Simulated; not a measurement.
Task: a single point in a Gaussian basis of C2H7BOSi, SMILES C=C(O)B[SiH3], with the program's Python interface. Give the script and its output. Use: B3LYP, 6-31G* basis, multiplicity 1.

```
atom    x (Å)    y (Å)    z (Å)
   C   0.3391   1.2197   1.8932
   C   0.4024   0.3694   0.9000
   O   1.4438  -0.5197   0.9129
   B  -0.5830   0.3501  -0.2656
  Si  -0.5580  -0.9395  -1.7483
   H  -0.5239   1.9953   1.9036
   H   1.0459   1.2924   2.6858
   H   1.6539  -1.2040   0.2021
   H  -1.5499   1.1266  -0.2150
   H   0.7085  -0.7441  -2.4306
   H  -1.6986  -0.7092  -2.6255
   H  -0.6031  -2.2923  -1.1786
```

`c2h7bosi_energy.py`:
```python
"""Single point of C2H7BOSi."""

from pathlib import Path
import json

import dft as az
from ase import Atoms
import numpy as np
import pandas as pd


def main() -> None:
    atoms = Atoms(["C", "C", "O", "B", "Si", "H", "H", "H", "H", "H", "H", "H"], positions=[
        [0.3391, 1.2197, 1.8932],
        [0.4024, 0.3694, 0.9],
        [1.4438, -0.5197, 0.9129],
        [-0.583, 0.3501, -0.2656],
        [-0.558, -0.9395, -1.7483],
        [-0.5239, 1.9953, 1.9036],
        [1.0459, 1.2924, 2.6858],
        [1.6539, -1.204, 0.2021],
        [-1.5499, 1.1266, -0.215],
        [0.7085, -0.7441, -2.4306],
        [-1.6986, -0.7092, -2.6255],
        [-0.6031, -2.2923, -1.1786],
    ])
    molecule = az.Crystal.molecule_from_ase(atoms)

    calc = (
        molecule.calculation()
        .basis(gaussian="6-31G*")
        .functional("B3LYP")
        .forces()
        .orbitals()
    )
    result = calc.run(threads=1, runs_dir="runs")
    report = result.report

    for key in ("converged", "free_energy_ev", "reference_energy_ev", "n_frozen", "n_occupied", "n_virtual"):
        print(f"{key:22s} {report[key]}")

    symbols = [site.symbol for site in molecule.cartesian_sites]
    print("forces (eV/A)")
    for symbol, f in zip(symbols, report["forces_ev_ang"]):
        print(f"  {symbol:2s} {f[0]:9.4f} {f[1]:9.4f} {f[2]:9.4f}")

    charges = report["charge_distribution"]
    table = pd.DataFrame({"atom": symbols, "mulliken": charges["mulliken_charges_e"], "lowdin": charges["lowdin_charges_e"]})
    print(table.round(3).to_string())
    print("dipole (e A):", np.round(charges["dipole_moment_e_ang"], 4) + 0.0)

    lines = Path(report["orbitals_path"]).read_text().splitlines()
    field_of = lambda key: [line.split("=")[1].strip() for line in lines if line.startswith(key)]
    orbitals = [(27.211386 * float(e), s, float(n)) for e, s, n in zip(field_of("Ene="), field_of("Spin="), field_of("Occup="))]
    homo = max(e for e, _, n in orbitals if n > 0.5)
    lumo = min(e for e, _, n in orbitals if n < 0.5)
    for e, spin, n in sorted(orbitals):
        if homo - 6 < e < lumo + 5:
            print(f"{spin:6s} {e:10.3f} eV  occupation {n:.0f}")
    with open("c2h7bosi.json", "w") as handle:
        json.dump({k: report[k] for k in ("free_energy_ev", "reference_energy_ev", "n_occupied", "n_virtual")}, handle, indent=1)


if __name__ == "__main__":
    main()
```

```console
$ python c2h7bosi_energy.py
converged              True
free_energy_ev         -12787.067551399077
reference_energy_ev    -12787.067551399077
n_frozen               0
n_occupied             [23, 23]
n_virtual              [70, 70]
forces (eV/A)
  C    -2.5108    3.4227    1.2997
  C     0.3953   -2.1842   -2.7624
  O     1.9378   -1.4602    0.2888
  B    -1.6261    1.0947    0.6184
  Si   -0.1621    0.1675    0.3063
  H     1.6123   -1.4829    0.0158
  H     0.5901   -0.1250    0.6051
  H    -1.3945    1.7307    0.7817
  H     0.8207   -0.3949    0.0198
  H     0.6642   -0.1329   -0.6448
  H    -0.3377   -0.1020   -0.5281
  H     0.0108   -0.5336   -0.0004
   atom  mulliken  lowdin
0     C    -0.388  -0.177
1     C     0.403  -0.087
2     O    -0.668  -0.212
3     B    -0.029  -0.216
4    Si     0.096   0.200
5     H     0.156   0.143
6     H     0.161   0.131
7     H     0.430   0.324
8     H    -0.013   0.040
9     H    -0.052  -0.048
10    H    -0.045  -0.048
11    H    -0.051  -0.048
dipole (e A): [ 0.045  -0.0164 -0.0391]
Alpha     -12.425 eV  occupation 2
Alpha     -11.126 eV  occupation 2
Alpha     -10.834 eV  occupation 2
Alpha     -10.521 eV  occupation 2
Alpha      -9.720 eV  occupation 2
Alpha      -9.559 eV  occupation 2
Alpha      -8.343 eV  occupation 2
Alpha      -7.747 eV  occupation 2
Alpha      -6.625 eV  occupation 2
Alpha      -2.280 eV  occupation 0
Alpha       0.627 eV  occupation 0
Alpha       1.406 eV  occupation 0
Alpha       1.434 eV  occupation 0
```

File `c2h7bosi.json` afterwards:
```json
{
 "free_energy_ev": -12787.067551399077,
 "reference_energy_ev": -12787.067551399077,
 "n_occupied": [
  23,
  23
 ],
 "n_virtual": [
  70,
  70
 ]
}
```

Total energies depend on the basis set; only differences at equal settings carry meaning. The geometry is a force-field or estimated start, not a minimum of this method, and the basis set is short of its limit. The Löwdin charges here are taken after orthogonalising the functions within each atom; they differ from plain Löwdin charges, and their signs can be unphysical. Alpha marks a spatial orbital of a restricted run, filled by both spins. b3lyp holds the VWN-RPA fit, as in Gaussian; the form of ORCA and Turbomole is b3lyp5. Levels such as HOMO and LUMO are orbital energies: with these approximate functionals they aren't the ionisation energy and electron affinity, and their gap isn't the fundamental gap. Hardware and time: 4.5 s on 1 thread of Arm Neoverse V2, on a shared host, peak memory 0.29 GiB.

(A comment or docstring line of the script was reworded after the run, the code is as it ran; lines on the test bed's own set-up are left out of the output.)
